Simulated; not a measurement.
# C₆H₆O₃: geometry at several levels

Wanted for C₆H₆O₃: geometry at several levels.

Method: the levels named in each step.

### 1 The system as given

Bond lengths (14 of 15 bonds, heavy atoms first): O1–C2 1.370 Å, C2–C3 1.388 Å, C3–C4 1.382 Å, C4–C5 1.382 Å, C5–C6 1.388 Å, C6–O7 1.355 Å, C2–C8 1.393 Å, C6–C8 1.396 Å, C8–O9 1.393 Å, O1–H10 0.966 Å, C3–H11 1.077 Å, C4–H12 1.079 Å, C5–H13 1.077 Å, O7–H14 0.968 Å. Angles (14 of 21 angles, heavy atoms first): O1–C2–C3 119.5°, O1–C2–C8 120.9°, C3–C2–C8 119.6°, C2–C3–C4 119.8°, C3–C4–C5 120.9°, C4–C5–C6 119.9°, C5–C6–O7 120.5°, C5–C6–C8 119.4°, O7–C6–C8 120.1°, C2–C8–C6 120.4°, C2–C8–O9 121.9°, C6–C8–O9 117.7°, C2–O1–H10 109.6°, C2–C3–H11 118.4°.

Coordinates:

```xyz
15

O    -1.9339   -1.5118    0.3888
C    -0.7099   -0.9708    0.0951
C     0.3251   -1.8022   -0.3097
C     1.5653   -1.2640   -0.5975
C     1.7954    0.0941   -0.4799
C     0.7636    0.9390   -0.0937
O     0.9707    2.2741    0.0132
C    -0.4967    0.4031    0.1757
O    -1.5112    1.2848    0.5413
H    -2.4191   -0.9161    0.9745
H     0.1345   -2.8600   -0.3827
H     2.3677   -1.9150   -0.9068
H     2.7609    0.5228   -0.6907
H     0.1371    2.6814    0.2898
H    -2.3447    0.9832    0.1623
```

### 2 A rough first relaxation, PBE-D4/def2-SVP

Input file input.yaml:

```yaml
crystal:
  periodic: [false, false, false]
  atoms:
    - { symbol: O, position_ang: [-1.93385, -1.51177, 0.38885] }
    - { symbol: C, position_ang: [-0.70989, -0.97079, 0.09511] }
    - { symbol: C, position_ang: [0.32505, -1.80217, -0.30973] }
    - { symbol: C, position_ang: [1.56527, -1.26397, -0.59754] }
    - { symbol: C, position_ang: [1.79538, 0.09412, -0.47993] }
    - { symbol: C, position_ang: [0.76359, 0.939, -0.09374] }
    - { symbol: O, position_ang: [0.97067, 2.27412, 0.01325] }
    - { symbol: C, position_ang: [-0.49673, 0.40306, 0.17565] }
    - { symbol: O, position_ang: [-1.51117, 1.28475, 0.54125] }
    - { symbol: H, position_ang: [-2.41914, -0.91614, 0.97446] }
    - { symbol: H, position_ang: [0.13452, -2.86, -0.38266] }
    - { symbol: H, position_ang: [2.36771, -1.91502, -0.90683] }
    - { symbol: H, position_ang: [2.76095, 0.52282, -0.69068] }
    - { symbol: H, position_ang: [0.13709, 2.68143, 0.28981] }
    - { symbol: H, position_ang: [-2.34475, 0.98323, 0.16234] }
basis:
  gaussian: { orbitals: def2-SVP }
hamiltonian:
  xc: pbe
  dispersion: d4
relax:
  f_tol: 0.03
  max_steps: 200
```

Command:

```console
> dft run input.yaml --threads 4 --pin off --max-ram 10240MiB --backend cpu --events-out ev --progress --plain --runs-dir out
```

Output (excerpt; [...] marks lines left out):

```text
Warning: RAYON_NUM_THREADS=4 ignored (pool sized by the plan → 4); use --threads N
[...]
Functional definition: PBE
[...]
1725 factors; their error is unknown
[...]
mean field -12437.10462208 eV, -457.0551646893 hartree, gradient 1.8e-5 eV, S^2 0.000000; 0 other end points of the search recorded, 0 dependent functions left out
[...]
reference -12437.10465555 eV, -457.0551659192 hartree; 33, 33 occupied and 123, 123 virtual orbitals, 1725 factors
relax step   1: F+E_penalty+E_count = -12437.51988532 eV  Δ(F+E_penalty+E_count) = +0.000e0 eV  max|allowed force component| = 7.780e-1 eV/Å  Δτ_max = 0.0000 Å  (33 SCF iters, accepted)
[...]
relax step   7: F+E_penalty+E_count = -12437.68731065 eV  Δ(F+E_penalty+E_count) = -1.175e-2 eV  max|allowed force component| = 1.060e-1 eV/Å  Δτ_max = 0.0910 Å  (32 SCF iters, accepted)
[...]
relax step   8: F+E_penalty+E_count = -12437.69129700 eV  Δ(F+E_penalty+E_count) = -3.986e-3 eV  max|allowed force component| = 1.137e-2 eV/Å  Δτ_max = 0.0757 Å  (32 SCF iters, accepted)
1725 factors; their error is unknown
[...]
mean field -12437.27869835 eV, -457.0615618739 hartree, gradient 1.6e-5 eV, S^2 0.000000; 1 other end points of the search recorded, 0 dependent functions left out
[...]
reference -12437.27873235 eV, -457.0615631237 hartree; 33, 33 occupied and 123, 123 virtual orbitals, 1725 factors
Total energy: -12437.69133101 eV, -457.0767258445 hartree
Atom 0 at    -1.911954    -1.579532     0.511261 Å, force    -0.007049    -0.002041     0.006372 eV/Å
Atom 1 at    -0.713164    -1.049030     0.156038 Å, force     0.004639    -0.001501    -0.001136 eV/Å
Atom 2 at     0.345038    -1.867710    -0.278116 Å, force     0.001396     0.000139     0.000144 eV/Å
Atom 3 at     1.569311    -1.272531    -0.620639 Å, force     0.001429    -0.000854    -0.002002 eV/Å
Atom 4 at     1.775895     0.112673    -0.527403 Å, force     0.000956     0.000744    -0.000598 eV/Å
Atom 5 at     0.717611     0.933148    -0.096093 Å, force     0.002434    -0.003654    -0.002143 eV/Å
Atom 6 at     0.872777     2.277267     0.017185 Å, force    -0.005522     0.008509     0.005387 eV/Å
Atom 7 at    -0.521736     0.344833     0.223578 Å, force    -0.004475     0.002213    -0.005722 eV/Å
Atom 8 at    -1.573995     1.160937     0.663171 Å, force     0.001659    -0.000824     0.006079 eV/Å
Atom 9 at    -2.427170    -0.836397     0.892671 Å, force     0.003950    -0.002784    -0.003247 eV/Å
Atom 10 at     0.191263    -2.954044    -0.334727 Å, force     0.001172    -0.002834     0.002729 eV/Å
Atom 11 at     2.397358    -1.913352    -0.959884 Å, force    -0.000263    -0.000310     0.000517 eV/Å
Atom 12 at     2.740927     0.574053    -0.778460 Å, force    -0.000842    -0.000032    -0.000359 eV/Å
Atom 13 at     0.046415     2.605005     0.433130 Å, force     0.004199    -0.008136    -0.000446 eV/Å
Atom 14 at    -2.103877     1.407349    -0.122101 Å, force    -0.003682     0.011365    -0.005576 eV/Å
Dipole moment:    -0.421372     0.285256    -0.079202 e Å
```

It took 33 s on 4 threads of Arm Neoverse N1, shared host; peak memory 0.22 GiB.

Relaxation path:

```
step  energy from step 1 (eV)  largest force component (eV/Å)
   1                   0.0000                          0.7780
   2                  -0.1010                          0.2521
   3                  -0.1207                          0.5366
   4                  -0.1308                          0.3674
   5                  -0.1557                          0.2863
   6                  -0.1324                          0.5477
   7                  -0.1674                          0.1060
   8                  -0.1714                          0.0114
```

Step 1 is the start. Step 6 was tried and not accepted.

Before: Bond lengths (14 of 15 bonds, heavy atoms first): O1–C2 1.370 Å, C2–C3 1.388 Å, C3–C4 1.382 Å, C4–C5 1.382 Å, C5–C6 1.388 Å, C6–O7 1.355 Å, C2–C8 1.393 Å, C6–C8 1.396 Å, C8–O9 1.393 Å, O1–H10 0.966 Å, C3–H11 1.077 Å, C4–H12 1.079 Å, C5–H13 1.077 Å, O7–H14 0.968 Å. Angles (14 of 21 angles, heavy atoms first): O1–C2–C3 119.5°, O1–C2–C8 120.9°, C3–C2–C8 119.6°, C2–C3–C4 119.8°, C3–C4–C5 120.9°, C4–C5–C6 119.9°, C5–C6–O7 120.5°, C5–C6–C8 119.4°, O7–C6–C8 120.1°, C2–C8–C6 120.4°, C2–C8–O9 121.9°, C6–C8–O9 117.7°, C2–O1–H10 109.6°, C2–C3–H11 118.4°.

After: Bond lengths (14 of 15 bonds, heavy atoms first): O1–C2 1.358 Å, C2–C3 1.407 Å, C3–C4 1.404 Å, C4–C5 1.404 Å, C5–C6 1.407 Å, C6–O7 1.358 Å, C2–C8 1.409 Å, C6–C8 1.409 Å, C8–O9 1.402 Å, O1–H10 0.981 Å, C3–H11 1.099 Å, C4–H12 1.101 Å, C5–H13 1.099 Å, O7–H14 0.981 Å. Angles (14 of 21 angles, heavy atoms first): O1–C2–C3 121.2°, O1–C2–C8 119.6°, C3–C2–C8 119.2°, C2–C3–C4 119.0°, C3–C4–C5 122.0°, C4–C5–C6 119.0°, C5–C6–O7 121.1°, C5–C6–C8 119.2°, O7–C6–C8 119.7°, C2–C8–C6 121.5°, C2–C8–O9 119.3°, C6–C8–O9 119.2°, C2–O1–H10 105.6°, C2–C3–H11 119.1°.

### 3 Relaxation, HF/STO-3G

Input file input.yaml:

```yaml
crystal:
  periodic: [false, false, false]
  atoms:
    - { symbol: O, position_ang: [-1.91195427, -1.57953186, 0.51126135] }
    - { symbol: C, position_ang: [-0.71316388, -1.04903011, 0.15603767] }
    - { symbol: C, position_ang: [0.34503769, -1.8677104, -0.27811569] }
    - { symbol: C, position_ang: [1.56931103, -1.27253086, -0.62063933] }
    - { symbol: C, position_ang: [1.77589516, 0.1126731, -0.52740278] }
    - { symbol: C, position_ang: [0.71761145, 0.93314833, -0.09609301] }
    - { symbol: O, position_ang: [0.87277735, 2.27726693, 0.01718458] }
    - { symbol: C, position_ang: [-0.52173576, 0.34483296, 0.22357806] }
    - { symbol: O, position_ang: [-1.57399517, 1.16093747, 0.66317102] }
    - { symbol: H, position_ang: [-2.42716958, -0.8363969, 0.89267052] }
    - { symbol: H, position_ang: [0.19126294, -2.95404382, -0.33472692] }
    - { symbol: H, position_ang: [2.39735789, -1.91335194, -0.95988428] }
    - { symbol: H, position_ang: [2.7409274, 0.5740527, -0.77845993] }
    - { symbol: H, position_ang: [0.046415, 2.60500501, 0.43312961] }
    - { symbol: H, position_ang: [-2.10387725, 1.4073494, -0.12210088] }
basis:
  gaussian: { orbitals: STO-3G }
hamiltonian:
  xc: hf
relax:
  f_tol: 0.004
  max_steps: 150
```

Command:

```console
> dft run input.yaml --threads 4 --pin off --max-ram 10240MiB --backend cpu --events-out ev --progress --plain --runs-dir out
```

Output:

```text
Warning: RAYON_NUM_THREADS=4 ignored (pool sized by the plan → 4); use --threads N
The last accepted step is kept in <dir> (removed where the run ends without a failure and the disk answers)
Engine: dft, aarch64-unknown-linux-gnu
Functional definition: HF
  exchange = exact_x
  correlation = 0
809 factors; integrals over basis functions are off by at most 1.3e-5 eV
mean field evaluation 1: about -12224.9491 eV, gradient 3.3e1 eV
mean field evaluation 2: about -12225.2808 eV, gradient 3.3e1 eV
mean field evaluation 4: about -12228.9492 eV, gradient 2.9e0 eV
mean field evaluation 8: about -12228.9850 eV, gradient 5.4e-2 eV
mean field -12228.98503638 eV, -449.4069109831 hartree, gradient 9.3e-6 eV, S^2 0.000000; 0 other end points of the search recorded, 0 dependent functions left out
the calculation of the forces begins
reference -12228.98503638 eV, -449.4069109831 hartree; 33, 33 occupied and 18, 18 virtual orbitals, 809 factors
relax step   1: F+E_penalty+E_count = -12228.98503638 eV  Δ(F+E_penalty+E_count) = +0.000e0 eV  max|allowed force component| = 2.463e0 eV/Å  Δτ_max = 0.0000 Å  (29 SCF iters, accepted)
these checks for a lower state are left out or cut short: starts, cluster_reference, orbital_swaps, neighbouring_geometries, increment
809 factors; integrals over basis functions are off by at most 1.3e-5 eV
mean field evaluation 16: about -12229.1236 eV, gradient 2.7e-4 eV
mean field -12229.12359072 eV, -449.4120027614 hartree, gradient 1.5e-5 eV, S^2 0.000000; 0 other end points of the search recorded, 0 dependent functions left out
the calculation of the forces begins
reference -12229.12359072 eV, -449.4120027614 hartree; 33, 33 occupied and 18, 18 virtual orbitals, 809 factors
relax step   2: F+E_penalty+E_count = -12229.12359072 eV  Δ(F+E_penalty+E_count) = -1.386e-1 eV  max|allowed force component| = 6.155e-1 eV/Å  Δτ_max = 0.0370 Å  (28 SCF iters, accepted)
these checks for a lower state are left out or cut short: starts, cluster_reference, orbital_swaps, neighbouring_geometries, increment
809 factors; integrals over basis functions are off by at most 1.3e-5 eV
mean field -12229.13303607 eV, -449.4123498716 hartree, gradient 1.5e-5 eV, S^2 0.000000; 0 other end points of the search recorded, 0 dependent functions left out
the calculation of the forces begins
reference -12229.13303607 eV, -449.4123498716 hartree; 33, 33 occupied and 18, 18 virtual orbitals, 809 factors
relax step   3: F+E_penalty+E_count = -12229.13303607 eV  Δ(F+E_penalty+E_count) = -9.445e-3 eV  max|allowed force component| = 1.026e-1 eV/Å  Δτ_max = 0.0208 Å  (28 SCF iters, accepted)
these checks for a lower state are left out or cut short: starts, cluster_reference, orbital_swaps, neighbouring_geometries, increment
809 factors; integrals over basis functions are off by at most 1.3e-5 eV
mean field evaluation 32: about -12229.1334 eV, gradient 1.5e-5 eV
mean field -12229.13337382 eV, -449.4123622835 hartree, gradient 1.5e-5 eV, S^2 0.000000; 0 other end points of the search recorded, 0 dependent functions left out
the calculation of the forces begins
reference -12229.13337382 eV, -449.4123622835 hartree; 33, 33 occupied and 18, 18 virtual orbitals, 809 factors
relax step   4: F+E_penalty+E_count = -12229.13337382 eV  Δ(F+E_penalty+E_count) = -3.377e-4 eV  max|allowed force component| = 8.941e-2 eV/Å  Δτ_max = 0.0114 Å  (28 SCF iters, accepted)
these checks for a lower state are left out or cut short: starts, cluster_reference, orbital_swaps, neighbouring_geometries, increment
809 factors; integrals over basis functions are off by at most 1.3e-5 eV
mean field -12229.13399510 eV, -449.4123851151 hartree, gradient 1.5e-5 eV, S^2 0.000000; 0 other end points of the search recorded, 0 dependent functions left out
the calculation of the forces begins
reference -12229.13399510 eV, -449.4123851151 hartree; 33, 33 occupied and 18, 18 virtual orbitals, 809 factors
relax step   5: F+E_penalty+E_count = -12229.13399510 eV  Δ(F+E_penalty+E_count) = -6.213e-4 eV  max|allowed force component| = 7.169e-3 eV/Å  Δτ_max = 0.0079 Å  (29 SCF iters, accepted)
these checks for a lower state are left out or cut short: starts, cluster_reference, orbital_swaps, neighbouring_geometries, increment
809 factors; integrals over basis functions are off by at most 1.3e-5 eV
mean field -12229.13400381 eV, -449.4123854353 hartree, gradient 1.5e-5 eV, S^2 0.000000; 0 other end points of the search recorded, 0 dependent functions left out
the calculation of the forces begins
reference -12229.13400381 eV, -449.4123854353 hartree; 33, 33 occupied and 18, 18 virtual orbitals, 809 factors
relax step   6: F+E_penalty+E_count = -12229.13400381 eV  Δ(F+E_penalty+E_count) = -8.714e-6 eV  max|allowed force component| = 2.545e-3 eV/Å  Δτ_max = 0.0008 Å  (30 SCF iters, accepted)
809 factors; integrals over basis functions are off by at most 1.3e-5 eV
mean field evaluation 64: about -12229.1340 eV, gradient 8.7e-5 eV
mean field -12229.13400381 eV, -449.4123854353 hartree, gradient 1.5e-5 eV, S^2 0.000000; 1 other end points of the search recorded, 0 dependent functions left out
the calculation of the forces begins
reference -12229.13400381 eV, -449.4123854353 hartree; 33, 33 occupied and 18, 18 virtual orbitals, 809 factors
Total energy: -12229.13400381 eV, -449.4123854353 hartree
Atom 0 at    -1.917257    -1.612937     0.502587 Å, force     0.001271     0.000266    -0.000398 eV/Å
Atom 1 at    -0.696824    -1.042276     0.152930 Å, force     0.001881    -0.002297    -0.001673 eV/Å
Atom 2 at     0.353429    -1.850549    -0.274665 Å, force    -0.001412     0.002021     0.001352 eV/Å
Atom 3 at     1.564069    -1.267872    -0.613822 Å, force     0.000736    -0.000298    -0.000410 eV/Å
Atom 4 at     1.758686     0.101315    -0.526360 Å, force    -0.002545     0.000992     0.001661 eV/Å
Atom 5 at     0.711243     0.913499    -0.099279 Å, force     0.002438    -0.001575    -0.001564 eV/Å
Atom 6 at     0.892648     2.289989    -0.000661 Å, force     0.000117    -0.001216    -0.000313 eV/Å
Atom 7 at    -0.523249     0.341864     0.215641 Å, force    -0.000696     0.000420     0.000307 eV/Å
Atom 8 at    -1.574864     1.160368     0.691467 Å, force     0.000169     0.000022     0.000847 eV/Å
Atom 9 at    -2.433978    -0.854065     0.874610 Å, force    -0.002102    -0.000105     0.001010 eV/Å
Atom 10 at     0.210516    -2.919968    -0.330878 Å, force     0.000100    -0.000669    -0.000178 eV/Å
Atom 11 at     2.380442    -1.898384    -0.945513 Å, force     0.000343    -0.000382    -0.000288 eV/Å
Atom 12 at     2.708684     0.549931    -0.778304 Å, force     0.000873     0.000107    -0.000397 eV/Å
Atom 13 at     0.057930     2.607286     0.428126 Å, force    -0.000355     0.002165     0.000721 eV/Å
Atom 14 at    -2.086774     1.424470    -0.116269 Å, force    -0.000818     0.000547    -0.000677 eV/Å
Dipole moment:    -0.246623     0.161228    -0.125934 e Å
```

Wall time 7.6 s (4 threads of Arm Neoverse N1, shared host); peak memory 0.12 GiB.

Step by step:

| step | E - E(step 1) (eV) | largest force component (eV/Å) |
| --- | --- | --- |
| 1 | 0.0000 | 2.4634 |
| 2 | -0.1386 | 0.6155 |
| 3 | -0.1480 | 0.1026 |
| 4 | -0.1483 | 0.0894 |
| 5 | -0.1490 | 0.0072 |
| 6 | -0.1490 | 0.0025 |

Step 1 is the start.

Before: Bond lengths (14 of 15 bonds, heavy atoms first): O1–C2 1.358 Å, C2–C3 1.407 Å, C3–C4 1.404 Å, C4–C5 1.404 Å, C5–C6 1.407 Å, C6–O7 1.358 Å, C2–C8 1.409 Å, C6–C8 1.409 Å, C8–O9 1.402 Å, O1–H10 0.981 Å, C3–H11 1.099 Å, C4–H12 1.101 Å, C5–H13 1.099 Å, O7–H14 0.981 Å. Angles (14 of 21 angles, heavy atoms first): O1–C2–C3 121.2°, O1–C2–C8 119.6°, C3–C2–C8 119.2°, C2–C3–C4 119.0°, C3–C4–C5 122.0°, C4–C5–C6 119.0°, C5–C6–O7 121.1°, C5–C6–C8 119.2°, O7–C6–C8 119.7°, C2–C8–C6 121.5°, C2–C8–O9 119.3°, C6–C8–O9 119.2°, C2–O1–H10 105.6°, C2–C3–H11 119.1°.

After: Bond lengths (14 of 15 bonds, heavy atoms first): O1–C2 1.392 Å, C2–C3 1.393 Å, C3–C4 1.386 Å, C4–C5 1.386 Å, C5–C6 1.393 Å, C6–O7 1.392 Å, C2–C8 1.396 Å, C6–C8 1.396 Å, C8–O9 1.415 Å, O1–H10 0.991 Å, C3–H11 1.080 Å, C4–H12 1.084 Å, C5–H13 1.080 Å, O7–H14 0.991 Å. Angles (14 of 21 angles, heavy atoms first): O1–C2–C3 120.0°, O1–C2–C8 120.3°, C3–C2–C8 119.7°, C2–C3–C4 119.3°, C3–C4–C5 121.5°, C4–C5–C6 119.3°, C5–C6–O7 120.0°, C5–C6–C8 119.7°, O7–C6–C8 120.3°, C2–C8–C6 120.4°, C2–C8–O9 119.7°, C6–C8–O9 119.7°, C2–O1–H10 103.7°, C2–C3–H11 119.4°.

### 4 Relaxation, HF/6-31G*

Edit input.yaml of step 3 so:

```diff
@@ -19,3 +19,3 @@
 basis:
-  gaussian: { orbitals: STO-3G }
+  gaussian: { orbitals: "6-31G*" }
 hamiltonian:
```

Command:

```console
> dft run input.yaml --threads 4 --pin off --max-ram 10240MiB --backend cpu --events-out ev --progress --plain --runs-dir out
```

Output (excerpt; [...] marks lines left out):

```text
Warning: RAYON_NUM_THREADS=4 ignored (pool sized by the plan → 4); use --threads N
[...]
[... 1 set-up line as earlier in the session ...]
[...]
1609 factors; integrals over basis functions are off by at most 4.3e-4 eV
[...]
mean field -12388.24849378 eV, -455.2597350900 hartree, gradient 2.5e-5 eV, S^2 0.000000; 0 other end points of the search recorded, 0 dependent functions left out
[...]
reference -12388.24849378 eV, -455.2597350900 hartree; 33, 33 occupied and 114, 114 virtual orbitals, 1609 factors
relax step   1: F+E_penalty+E_count = -12388.24849378 eV  Δ(F+E_penalty+E_count) = +0.000e0 eV  max|allowed force component| = 1.690e0 eV/Å  Δτ_max = 0.0000 Å  (37 SCF iters, accepted)
[...]
relax step   5: F+E_penalty+E_count = -12388.47632721 eV  Δ(F+E_penalty+E_count) = -8.896e-5 eV  max|allowed force component| = 1.393e-2 eV/Å  Δτ_max = 0.0066 Å  (31 SCF iters, accepted)
[...]
Atom 5 at     0.698981     0.913098    -0.103882 Å, force    -0.003337     0.001312     0.000355 eV/Å
Atom 6 at     0.870710     2.244854    -0.011132 Å, force     0.003570    -0.001574    -0.001526 eV/Å
Atom 7 at    -0.525663     0.342211     0.204605 Å, force     0.001084    -0.001295    -0.000822 eV/Å
Atom 8 at    -1.566359     1.146788     0.633549 Å, force     0.003123    -0.001899     0.002061 eV/Å
Atom 9 at    -2.420767    -0.924350     0.908968 Å, force    -0.000867     0.001885     0.000724 eV/Å
Atom 10 at     0.192850    -2.904225    -0.319146 Å, force    -0.000006    -0.000258     0.000108 eV/Å
Atom 11 at     2.362514    -1.883723    -0.931899 Å, force    -0.000621     0.000571     0.000553 eV/Å
Atom 12 at     2.689648     0.563686    -0.766339 Å, force     0.000146     0.000242    -0.000004 eV/Å
Atom 13 at     0.132057     2.622117     0.450886 Å, force    -0.001910     0.000302     0.001200 eV/Å
Atom 14 at    -2.084992     1.423295    -0.113103 Å, force    -0.000707     0.000341    -0.002100 eV/Å
Dipole moment:    -0.312683     0.212663    -0.095056 e Å
```

It took 25 s on 4 threads of Arm Neoverse N1, shared host; peak memory 0.43 GiB.

The steps of the relaxation:

| step | energy from step 1 (eV) | largest force component (eV/Å) |
| --- | --- | --- |
| 1 | 0.0000 | 1.6896 |
| 2 | -0.2070 | 0.5601 |
| 3 | -0.2253 | 0.0882 |
| 4 | -0.2277 | 0.0228 |
| 5 | -0.2278 | 0.0139 |
| 6 | -0.2279 | 0.0036 |

Step 1 is the start.

Before: Bond lengths (14 of 15 bonds, heavy atoms first): O1–C2 1.358 Å, C2–C3 1.407 Å, C3–C4 1.404 Å, C4–C5 1.404 Å, C5–C6 1.407 Å, C6–O7 1.358 Å, C2–C8 1.409 Å, C6–C8 1.409 Å, C8–O9 1.402 Å, O1–H10 0.981 Å, C3–H11 1.099 Å, C4–H12 1.101 Å, C5–H13 1.099 Å, O7–H14 0.981 Å. Angles (14 of 21 angles, heavy atoms first): O1–C2–C3 121.2°, O1–C2–C8 119.6°, C3–C2–C8 119.2°, C2–C3–C4 119.0°, C3–C4–C5 122.0°, C4–C5–C6 119.0°, C5–C6–O7 121.1°, C5–C6–C8 119.2°, O7–C6–C8 119.7°, C2–C8–C6 121.5°, C2–C8–O9 119.3°, C6–C8–O9 119.2°, C2–O1–H10 105.6°, C2–C3–H11 119.1°.

After: Bond lengths (14 of 15 bonds, heavy atoms first): O1–C2 1.346 Å, C2–C3 1.385 Å, C3–C4 1.385 Å, C4–C5 1.385 Å, C5–C6 1.385 Å, C6–O7 1.346 Å, C2–C8 1.386 Å, C6–C8 1.386 Å, C8–O9 1.384 Å, O1–H10 0.949 Å, C3–H11 1.073 Å, C4–H12 1.075 Å, C5–H13 1.073 Å, O7–H14 0.949 Å. Angles (14 of 21 angles, heavy atoms first): O1–C2–C3 119.8°, O1–C2–C8 120.3°, C3–C2–C8 119.8°, C2–C3–C4 118.9°, C3–C4–C5 121.8°, C4–C5–C6 118.9°, C5–C6–O7 119.8°, C5–C6–C8 119.8°, O7–C6–C8 120.3°, C2–C8–C6 120.7°, C2–C8–O9 119.6°, C6–C8–O9 119.6°, C2–O1–H10 109.1°, C2–C3–H11 119.2°.

(Continued in part 2 of 2.)
